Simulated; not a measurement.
# C2H5BCl2: comparison of dispersion corrections, by script

Wanted for C2H5BCl2: a comparison of dispersion corrections. SMILES: BCC(Cl)Cl.

Program: the Python package of the program. The levels of theory stand in the script. These are calculated values, not measurements.

### Step 1. The structure

Bond lengths: B1–C2 1.558 Å, C2–C3 1.544 Å, C3–Cl4 1.726 Å, C3–Cl5 1.814 Å, B1–H6 1.152 Å, B1–H7 1.225 Å, C2–H8 1.111 Å, C2–H9 1.154 Å, C3–H10 1.110 Å. Angles (14 of 15 angles, heavy atoms first): B1–C2–C3 113.0°, C2–C3–Cl4 112.8°, C2–C3–Cl5 108.1°, Cl4–C3–Cl5 105.6°, B1–C2–H8 110.1°, B1–C2–H9 106.1°, C3–C2–H8 109.1°, C3–C2–H9 110.5°, C2–B1–H6 124.2°, C2–B1–H7 118.1°, C2–C3–H10 109.2°, Cl4–C3–H10 113.6°, Cl5–C3–H10 107.1°, H8–C2–H9 107.9°.

No structure file is read: the coordinates are typed or built in the script.

### Step 2. The code

File c2h5bcl2_disp.py:

```python
"""Size of D3 and D4 in C2H5BCl2."""

import warnings

import dft


def main() -> None:
    warnings.simplefilter("ignore", dft.DeckWarning)

    c2h5bcl2 = (
        dft.Crystal.molecule()
        .atom("B", (-1.0366, -0.615, 0.9199))
        .atom("C", (0.3832, -0.3673, 0.328))
        .atom("C", (0.3954, 0.7041, -0.7831))
        .atom("Cl", (-0.3612, 0.1676, -2.2382))
        .atom("Cl", (2.1228, 1.037, -1.2265))
        .atom("H", (-1.6097, -1.61, 0.8318))
        .atom("H", (-1.628, 0.3354, 1.4173))
        .atom("H", (0.8, -1.3147, -0.0755))
        .atom("H", (1.0455, -0.0379, 1.2132))
        .atom("H", (-0.0281, 1.6496, -0.3839))
    )

    setup = c2h5bcl2.calculation().basis(gaussian="def2-SVP")
    for name in ["blyp", "b3lyp"]:
        for correction in ("d3bj", "d4"):
            data = setup.functional(name, dispersion=correction).run(threads=1, pin="off").report
            print(f"{name:8s} {correction:5s} total {data['free_energy_ev']:.5f} eV, of which dispersion {1000 * data['dispersion']['energy']['ev']:.2f} meV")


if __name__ == "__main__":
    main()
```

### Step 3. The run

The run is started by

```bash
> python c2h5bcl2_disp.py
```

Log:

```text
blyp     d3bj  total -27864.51380 eV, of which dispersion -545.50 meV
blyp     d4    total -27864.50848 eV, of which dispersion -540.18 meV
b3lyp    d3bj  total -27867.50341 eV, of which dispersion -445.98 meV
b3lyp    d4    total -27867.45049 eV, of which dispersion -393.06 meV
```

It took 14 s on 1 thread of Arm Neoverse V1, shared host; peak memory 0.26 GiB.

### Step 4. The engine's runs

From the records of these 4 runs:

| run | functional | dispersion | energy (eV) | SCF cycles | CPU time (s) |
| --- | --- | --- | --- | --- | --- |
| 1 | blyp | d3bj | -27864.5138 | 17 | 3.1 |
| 2 | blyp | d4 | -27864.5085 | 17 | 2.9 |
| 3 | b3lyp | d3bj | -27867.5034 | 17 | 4 |
| 4 | b3lyp | d4 | -27867.4505 | 17 | 4 |

Totals hang on method, basis and potentials, so only like runs compare.

### Step 5. Results

| quantity | value |
| --- | --- |
| dispersion energy | -545.5 to -393.06 meV |
| runs compared | 4 |

The dispersion term depends on the functional it is damped for, so it isn't a property of the molecule alone. All 4 runs converged. Caveats:
- The geometry is a force-field or estimated start, not a minimum of this method, and the basis set is short of its limit. D4 holds the three-body term, and d3bj doesn't.
- b3lyp holds the VWN-RPA fit, as in Gaussian; the form of ORCA and Turbomole is b3lyp5.
